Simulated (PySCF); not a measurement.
# C₇H₁₁Cl: runs on many settings

Aim: see how C₇H₁₁Cl (`C[C@@]12C[C@@H]1CC[C@H]2Cl`) answers to the choice of functional, basis, grid and SCF options.

The runs use PySCF 2.14.0, with density-fitted response routines of our own; the level of theory stands in each step. All values are computed, except where a source is named. Atoms are numbered from 0 throughout.

## 1. The starting structure

19 atoms, charge 0, multiplicity 1; geometry from: GFN2-xTB.

Bonds of the start (Å): C0–C1 1.51, C1–C2 1.51, C2–C3 1.50, C3–C4 1.51, C4–C5 1.53, C5–C6 1.53, C6–Cl7 1.80, C3–C1 1.50, C6–C1 1.52, C0–H8 1.09, C0–H9 1.09, C0–H10 1.09, C2–H11 1.08, C2–H12 1.08, C3–H13 1.08, C4–H14 1.09, C4–H15 1.09, C5–H16 1.09, C5–H17 1.09, C6–H18 1.09.

## 2. Shielding tensors: PBE0/pcSseg-1

Job settings and geometry (Å):

```
{"job": {"kind": "nmr", "xc": "PBE0", "basis": "pcSseg-1"}, "charge": 0, "multiplicity": 1}
C      2.078613    -0.468589    -0.433100
C      0.689741    -0.162798     0.062829
C      0.514482     0.714074     1.274997
C      0.035676     1.185273    -0.067154
C     -1.434478     0.985342    -0.362239
C     -1.717916    -0.462723     0.060686
C     -0.393081    -1.206980    -0.119464
Cl    -0.314138    -1.885553    -1.781448
H      2.068418    -0.691092    -1.497842
H      2.488116    -1.329507     0.093933
H      2.731928     0.383980    -0.265187
H      1.408565     1.170457     1.673180
H     -0.205566     0.450929     2.033049
H      0.536718     2.013324    -0.545930
H     -2.069461     1.692062     0.173337
H     -1.609060     1.109472    -1.432375
H     -2.016316    -0.508352     1.108768
H     -2.513017    -0.913964    -0.529942
H     -0.289027    -2.066105     0.546438
```

With the program's defaults for keys left out, this is: GIAO PBE0/pcSseg-1 NMR shielding, non-relativistic, gas phase.

Run with:

```bash
$ OMP_NUM_THREADS=1 python probes_run.py task.json out
```

One launch serves the whole session: the jobs run in the order shown.

The program printed:

```text
coarse grid: 16048 points
cycle   1  E = -732.9220841241  dE =  1.161e+00  |g| = 4.055e-01  |ddm| = 3.931e+00
cycle   2  E = -732.9189730117  dE =  3.111e-03  |g| = 4.452e-01  |ddm| = 8.339e-01
cycle   3  E = -732.9679836045  dE = -4.901e-02  |g| = 4.409e-02  |ddm| = 4.500e-01
cycle   4  E = -732.9683339906  dE = -3.504e-04  |g| = 2.249e-02  |ddm| = 7.678e-02
cycle   5  E = -732.9684486253  dE = -1.146e-04  |g| = 4.534e-03  |ddm| = 2.626e-02
cycle   6  E = -732.9684529871  dE = -4.362e-06  |g| = 1.782e-03  |ddm| = 7.431e-03
final grid: 149296 points
cycle   7  E = -733.0171865387  dE = -5.687e-05  |g| = 1.039e-02  |ddm| = 4.415e-02
cycle   8  E = -733.0171658627  dE =  2.068e-05  |g| = 1.380e-02  |ddm| = 2.724e-02
cycle   9  E = -733.0172139638  dE = -4.810e-05  |g| = 1.420e-03  |ddm| = 1.751e-02
cycle  10  E = -733.0172143740  dE = -4.101e-07  |g| = 3.402e-04  |ddm| = 1.948e-03
cycle  11  E = -733.0172144005  dE = -2.650e-08  |g| = 7.686e-05  |ddm| = 3.591e-04
cycle  12  E = -733.0172144017  dE = -1.216e-09  |g| = 2.747e-05  |ddm| = 1.183e-04
cycle  13  E = -733.0172144019  dE = -1.833e-10  |g| = 4.368e-06  |ddm| = 3.100e-05
converged SCF energy = -733.0172144019

GIAO shielding tensors (ppm)
atom      isotropic    diamagn.    paramagn.     s11        s22        s33       span
  0 C      165.978     241.429     -75.451    148.721    161.526    187.686     38.965
  1 C      153.776     253.431     -99.655    119.787    140.497    201.043     81.256
  2 C      169.978     252.162     -82.184    146.862    169.423    193.650     46.788
  3 C      158.524     250.806     -92.282    117.382    160.474    197.717     80.334
  4 C      157.589     244.725     -87.136    131.583    163.156    178.029     46.446
  5 C      150.003     248.646     -98.644    121.807    149.298    178.904     57.097
  6 C      114.093     242.975    -128.882     87.047    119.691    135.543     48.496
  7 Cl     793.570    1147.750    -354.179    595.800    736.129   1048.783    452.983
  8 H       29.410      28.646       0.764     23.572     29.629     35.030     11.457
  9 H       30.130      28.160       1.970     25.736     26.693     37.961     12.225
 10 H       31.238      29.280       1.957     25.665     28.971     39.076     13.411
 11 H       31.339      32.357      -1.018     25.215     27.680     41.122     15.908
 12 H       31.495      32.307      -0.812     24.378     31.335     38.771     14.393
 13 H       30.544      32.509      -1.965     24.215     27.774     39.645     15.429
 14 H       29.997      28.832       1.165     25.009     26.812     38.170     13.161
 15 H       29.376      29.534      -0.157     25.135     26.567     36.427     11.292
 16 H       29.962      30.788      -0.826     25.643     27.012     37.231     11.587
 17 H       29.831      29.891      -0.059     24.681     28.236     36.576     11.895
 18 H       27.496      30.182      -2.686     22.036     27.480     32.973     10.937
```

Wall time 63 s (1 thread of Arm Neoverse N1, shared host); peak memory 0.89 GiB.

The references, computed at this level on geometries of the same kind, shield at (ppm): ¹H TMS 31.72, ¹³C TMS 186.9, ³⁵Cl HCl 950. Their shielding less the atom's gives the shift. The references are single molecules in the gas phase. Atoms listed in one row are averaged.

```csv
atoms,environment,σ (ppm),δ (ppm),δ scaled to CDCl3
C6,sp3 CH bonded to Cl,114.1,72.8,69.2
C5,sp3 CH2 in a ring,150.0,36.9,34.1
C1,three-membered-ring carbon,153.8,33.1,30.4
C4,sp3 CH2 in a ring,157.6,29.3,26.7
C3,three-membered-ring carbon,158.5,28.4,25.8
C0,methyl carbon,166.0,20.9,18.5
C2,three-membered-ring carbon,170.0,16.9,14.6
H18,hydrogen on an sp3 CH bonded to Cl,27.50,4.22,4.08
H15,hydrogen on an sp3 CH2 in a ring,29.38,2.34,2.31
H17,hydrogen on an sp3 CH2 in a ring,29.83,1.89,1.88
H16,hydrogen on an sp3 CH2 in a ring,29.96,1.75,1.76
H14,hydrogen on an sp3 CH2 in a ring,30.00,1.72,1.73
"H8, H9, H10",hydrogen on a methyl carbon,30.26,1.46,1.48
H13,hydrogen on a three-membered-ring carbon,30.54,1.17,1.21
H11,hydrogen on a three-membered-ring carbon,31.34,0.38,0.46
H12,hydrogen on a three-membered-ring carbon,31.49,0.22,0.31
Cl7,chlorine bonded to C,794,156,–
```

The scaled column applies a straight-line fit of computed shieldings to shifts measured in CDCl3, with any fitted terms for Cl, Br or S neighbours (root-mean-square error 0.16 ppm for H, 1.9 ppm for C).

Charges from the same density, by scheme (e):

```csv
atoms,Mulliken,IAO,Hirshfeld,ESP fit
C0,-0.08,-0.42,-0.12,-0.65
C1,-0.47,0.01,0.00,0.45
C2,-0.06,-0.30,-0.09,-0.57
C3,-0.21,-0.14,-0.04,0.05
C4,-0.09,-0.26,-0.07,-0.29
C5,-0.21,-0.27,-0.07,-0.03
C6,-0.13,-0.09,0.01,-0.42
Cl7,-0.13,-0.14,-0.06,-0.12
```

Mayer bond orders: C0–C1 1.06, C1–C2 0.91, C2–C3 0.92, C3–C4 1.02, C4–C5 1.01, C5–C6 0.98, C6–Cl7 1.01, C3–C1 0.90, C6–C1 0.94.

Ring of atoms C1, C2, C3: NICS(0) -45.8, NICS(1) -9.2, NICS(1)zz -23.9 ppm (means of both faces).

In rings of three or four atoms NICS is ruled by the nearby σ bonds, so it says little on aromaticity.

Ring of atoms C1, C3, C4, C5, C6: NICS(0) -9.1, NICS(1) -5.7, NICS(1)zz -4.9 ppm (means of both faces; NICS(1) differs between them: -8.2 and -3.3).

## 3. Excited states and response: PBE0/def2-SVPD

The job, as its differences from that of step 2:

```diff
@@ -1,2 +1,2 @@
-{"job": {"kind": "nmr", "xc": "PBE0", "basis": "pcSseg-1"}, "charge": 0, "multiplicity": 1}
+{"job": {"kind": "uv", "xc": "PBE0", "basis": "def2-SVPD", "nstates": 6, "ntriplets": 2}, "charge": 0, "multiplicity": 1}
 C      2.078613    -0.468589    -0.433100
```

Method: TDDFT PBE0/def2-SVPD, vertical, gas phase, core orbitals frozen in the response.

The program printed:

```text
coarse grid: 16048 points
cycle   1  E = -732.6275841912  dE =  1.082e+00  |g| = 3.880e-01  |ddm| = 9.370e+00
cycle   2  E = -732.6242317140  dE =  3.352e-03  |g| = 4.267e-01  |ddm| = 2.095e+00
cycle   3  E = -732.6709590132  dE = -4.673e-02  |g| = 4.299e-02  |ddm| = 1.004e+00
cycle   4  E = -732.6713017622  dE = -3.427e-04  |g| = 2.216e-02  |ddm| = 2.041e-01
cycle   5  E = -732.6714206746  dE = -1.189e-04  |g| = 4.320e-03  |ddm| = 6.951e-02
cycle   6  E = -732.6714250332  dE = -4.359e-06  |g| = 1.216e-03  |ddm| = 1.722e-02
final grid: 149296 points
cycle   7  E = -732.7591056012  dE = -6.343e-05  |g| = 9.227e-03  |ddm| = 2.823e-01
cycle   8  E = -732.7590896777  dE =  1.592e-05  |g| = 1.219e-02  |ddm| = 6.044e-02
cycle   9  E = -732.7591281567  dE = -3.848e-05  |g| = 1.295e-03  |ddm| = 3.493e-02
cycle  10  E = -732.7591285534  dE = -3.967e-07  |g| = 2.774e-04  |ddm| = 4.384e-03
cycle  11  E = -732.7591285707  dE = -1.726e-08  |g| = 8.635e-05  |ddm| = 1.120e-03
cycle  12  E = -732.7591285724  dE = -1.716e-09  |g| = 2.719e-05  |ddm| = 3.678e-04
cycle  13  E = -732.7591285726  dE = -1.796e-10  |g| = 4.173e-06  |ddm| = 8.652e-05
converged SCF energy = -732.7591285726

Static polarisability (au): isotropic 89.888, principal 79.271 91.717 98.674

Singlet excitations
state   eV       nm        f      main configurations
  1   7.1661    173.0   0.00958   H->L 0.58, H->L+1 0.21
  2   7.3271    169.2   0.00278   H-2->L 0.50, H-2->L+1 0.44
  3   7.4210    167.1   0.02505   H->L 0.38, H->L+1 0.24, H-1->L 0.18
  4   7.5595    164.0   0.03050   H->L+1 0.50, H-1->L 0.34
  5   7.7205    160.6   0.00979   H-1->L+1 0.38, H-1->L 0.35, H-3->L 0.14
  6   7.8214    158.5   0.01171   H->L+2 0.85, H-1->L+1 0.10

Triplet excitations (Tamm-Dancoff, eV): 6.6146 6.6576
```

Wall time 1.8 min (1 thread of Arm Neoverse N1, shared host); peak memory 1 GiB.

Frontier orbitals and where they lie:

```csv
orbital,eV,atoms
HOMO−3,-8.52,"Cl7 49 %, C2 11 %, C3 10 %"
HOMO−2,-8.24,"Cl7 70 %, C6 10 %, C5 8 %"
HOMO−1,-8.09,"C2 26 %, Cl7 23 %, C1 19 %"
HOMO,-7.79,"C3 23 %, C1 21 %, Cl7 10 %"
LUMO,0.67,"Cl7 25 %, C6 12 %, C2 10 %"
LUMO+1,0.78,"Cl7 40 %, C6 15 %, H16 6 %"
LUMO+2,1.16,"H13 14 %, Cl7 13 %, C3 10 %"
```

With each of the 6 states as a Gaussian band of 0.4 eV half-width at 1/e, the curve within the window shown has maxima at 165 nm (ε 3,000) L/(mol cm). Beyond the last state computed it falls off for lack of states. The curve at chosen wavelengths:

nm, ε (L/mol/cm) and a bar:
```
      153        638 ######
      154        834 ########
      156       1308 #############
      157       1573 ###############
      159       2112 #####################
      160       2362 #######################
      162       2769 ###########################
      163       2907 #############################
      165       3021 ##############################
      166       2996 ##############################
      167       2920 #############################
      169       2638 ##########################
      170       2449 ########################
      172       2020 ####################
      173       1797 ##################
      175       1368 #############
      176       1172 ###########
      177        992 #########
      179        688 ######
      180        564 #####
      182        367 ###
      183        291 ##
      185        179 #
      186        138 #
      188         80 
      189         60
```

Further results of this job:

```csv
property,computed
dipole moment (D),2.11
polarisability (Å³),13.32
HOMO–LUMO gap (eV),8.45
−ε(HOMO) (eV),7.79
```

(Part 1 of 3 ends here.)
